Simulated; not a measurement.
# SiH₂Cl₂ + SiH₄: a complex and its separated parts

The complex below is one end of an elementary step. How strongly is it bound against its free parts?

Computed with an electronic-structure code, Gaussian basis. Level: PBE0-D4/def2-TZVP structures, single points in def2-TZVPP, no counterpoise correction.

Levels: SPW92, PBE-D4, BLYP-D4, r2SCAN-D4, B97M-V, PBE0-D4, B3LYP-D4, r2SCAN0-D4, BHLYP-D4, CAM-B3LYP-D4, wB97X-V, wB97M-V, B2PLYP, PBE-QIDH, RPA on PBE, Hartree-Fock, MP2, CCSD, CCSD(T).

Cores are frozen in the correlated methods. B3LYP uses VWN-RPA correlation. B2PLYP carries no dispersion term here.

94 further runs of the same task are left out: 94 set aside as unsound or not needed.

### 1 Starting geometry

The complex: 10 atoms, charge 0, spin multiplicity 1.

Atoms are counted from 1 here; the program's logs count them from 0.

Bond lengths: Si1–Cl3 2.040 Å, Si1–Cl4 2.039 Å, Si1–H5 1.475 Å, Si1–H7 1.476 Å, Si2–H6 1.485 Å, Si2–H8 1.485 Å, Si2–H9 1.485 Å, Si2–H10 1.485 Å. Angles: Cl3–Si1–Cl4 110.2°, Cl3–Si1–H5 108.5°, Cl3–Si1–H7 108.5°, Cl4–Si1–H5 108.5°, Cl4–Si1–H7 108.5°, H5–Si1–H7 112.5°, H6–Si2–H8 109.4°, H6–Si2–H9 109.3°, H6–Si2–H10 109.5°, H8–Si2–H9 109.5°, H8–Si2–H10 109.6°, H9–Si2–H10 109.6°.

Coordinates:

```
Si   -0.96933    1.63453   -0.80297
Si    1.02150   -1.53175    0.87813
Cl   -0.06945    0.83227   -2.44820
Cl   -2.73761    0.68765   -0.43406
H    -1.24669    3.05904   -1.06908
H     0.79740   -0.91506    2.21058
H    -0.08125    1.43848    0.35972
H     2.00728   -0.72062    0.12011
H    -0.26242   -1.57264    0.13384
H     1.54056   -2.91180    1.05195
```

Its parts: SiH₂Cl₂ holds atoms 1, 3, 4, 5, 7; SiH₄ holds atoms 2, 6, 8, 9, 10. Each part counts its atoms afresh in its own runs.

### 2 Relaxing SiH₂Cl₂ alone

Input file relax-a/in.yaml:

```yaml
crystal:
  periodic: [false, false, false]
  atoms:
    - {symbol: Si, position_ang: [-0.969334, 1.634528, -0.802971]}
    - {symbol: Cl, position_ang: [-0.069445, 0.832270, -2.448201]}
    - {symbol: Cl, position_ang: [-2.737610, 0.687653, -0.434065]}
    - {symbol: H, position_ang: [-1.246687, 3.059043, -1.069077]}
    - {symbol: H, position_ang: [-0.081247, 1.438480, 0.359715]}
basis:
  gaussian: {orbitals: def2-TZVP}
hamiltonian: {xc: pbe0, dispersion: d4}
relax: {f_tol: 0.005, max_steps: 200}
```

Started as:

```
$ dft run in.yaml --threads 4 --pin off --events-out ev --progress --plain --max-ram 9574MiB
```

After this run come: Relaxing SiH₄ alone; SPW92/def2-TZVPP; PBE-D4/def2-TZVPP; BLYP-D4/def2-TZVPP; r2SCAN-D4/def2-TZVPP; B97M-V/def2-TZVPP; PBE0-D4/def2-TZVPP; B3LYP-D4/def2-TZVPP; r2SCAN0-D4/def2-TZVPP; BHLYP-D4/def2-TZVPP; CAM-B3LYP-D4/def2-TZVPP; wB97X-V/def2-TZVPP; wB97M-V/def2-TZVPP; B2PLYP/def2-TZVPP; PBE-QIDH/def2-TZVPP; RPA on PBE/def2-TZVPP; CCSD(T)/def2-TZVPP; Vibrations of SiH₂Cl₂; Vibrations of SiH₄.

**Question.** What will these runs give? Wanted: complex less parts, CCSD(T)/def2-TZVPP; with zero-point energy; largest T1 diagnostic.

As calculated:

| quantity | value |
| --- | --- |
| complex less parts, CCSD(T)/def2-TZVPP | -1.06 kcal/mol |
| with zero-point energy | -0.56 kcal/mol |
| largest T1 diagnostic | 0.011 |

What this shows: At CCSD(T) the complex lies 1.06 kcal/mol below its parts. r2SCAN-D4 is the best functional here (-0.22 kcal/mol from CCSD(T)); SPW92 is the worst (-1.34 kcal/mol). Mean unsigned error by rung: LDA 1.34, GGA 0.60, meta-GGA 0.28, hybrid 0.54, range-separated hybrid 0.41, double hybrid 0.82 kcal/mol. PBE-D4 gives a relative energy 0.75 kcal/mol too low, an error of 70 % of the reference. No counterpoise was applied, and triple zeta lacks some correlation, so the CCSD(T) reference has a basis error of its own, and close matches with it are partly luck.

Run times: 159 of the runs behind this (inputs of 2 to 10 atoms) took 0.1 s to 3.7 min of wall time each (median 3.9 s), on 4 threads of Arm Neoverse N1. For example: PBE-D4/def2-TZVPP (7 runs, 2 to 10 atoms), 0.1 to 3.4 s each; BHLYP-D4/def2-TZVPP (7 runs, 2 to 10 atoms), 0.15 to 4.9 s each; CAM-B3LYP-D4/def2-TZVPP (7 runs, 2 to 10 atoms), 0.2 to 6 s each; r2SCAN0-D4/def2-TZVPP (7 runs, 2 to 10 atoms), 0.5 to 9 s each; B97M-V/def2-TZVPP (7 runs, 2 to 10 atoms), 0.25 to 17 s each; PBE0-D4/def2-TZVP (2 runs, 10 atoms), 2.1 to 3.7 min each. Each time covers all that its run computed. The hosts were shared with other jobs. The program was a development build.
